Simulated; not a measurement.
# PPd3: one candidate structure, part 4 of 4

Where does PPd3 go from the start given, random cell with space group P6mm (No. 183)?

DFT PBE, scalar-relativistic, plane waves, PAW. The steps go on from the part before.

## (5) A further run, with the input changed

input.yaml

```yaml
crystal:
  lattice:
    - [5.2285023973, 0.0, 0.0]
    - [-2.6142511986, 4.5280158998, 0.0]
    - [0.0, 0.0, 2.7002879049]
  atoms:
    - { symbol: P, position: [0.0, 0.0, 0.0] }
    - { symbol: Pd, position: [0.5, 0.0, 0.0] }
    - { symbol: Pd, position: [0.0, 0.5, 0.0] }
    - { symbol: Pd, position: [0.5, 0.5, 0.0] }
basis:
  ecutwfc: "520 ev"
kpoints:
  mp_grid: { grid: [12, 12, 18] }
hamiltonian:
  xc: pbe
scf:
  occupations: { method: gaussian, width: 0.1 }
  max_iter: 50
output:
  forces: true
  eigenvalues: true
  stress: true
```

Launch:

```
> dft run input.yaml --threads 1 --pin off --max-ram 2560MiB --backend cpu --events-out ev --progress --plain --runs-dir out
```

Log:

```text
Error: YAML parse error: error: line 12 column 12: unknown unit factor `ev` — a unit is read by its exact case: `eV` is a unit here, `ev` is not
  --> <input>:12:12
   |
10 |     - { symbol: Pd, position: [0.5, 0.5, 0.0] }
11 | basis:
12 |   ecutwfc: "520 ev"
   |            ^ unknown unit factor `ev` — a unit is read by its exact case: `eV` is a unit here, `ev` is not
13 | kpoints:
14 |   mp_grid: { grid: [12, 12, 18] }
   |
```

It took 0.03 s on 1 thread of Intel Xeon Platinum 8259CL at 2.50GHz (Skylake/Cascade Lake), shared host; peak memory 0.029 GiB.

## (6) Reading the log

The program refused the input before any cycle. It says: «line 12 column 12: unknown unit factor `ev` — a unit is read by its exact case: `eV` is a unit here, `ev` is not»

In the input, basis.ecutwfc is 520 ev. 

## (7) Results

This closing draws on all 4 parts. Changes of volume or cell count from the first structure of part 1.

Formation energies count from the elements, computed with the same settings in runs not shown here.

| quantity | value |
| --- | --- |
| cell | a = 5.229 Å, b = 5.229 Å, c = 2.700 Å, α = 90.00°, β = 90.00°, γ = 120.00° |
| space group | P6/mmm (No. 191) |
| volume | 15.98 Å³/atom |
| gap on the mesh | none (metal) |
| formation energy from the elements | +0.055 eV/atom |

In words: The structure ended in another space group than at the start: P6mm to P6/mmm. The formation energy of +0.06 eV/atom is positive, so the elements lie lower than this structure; another structure of the compound can lie lower.
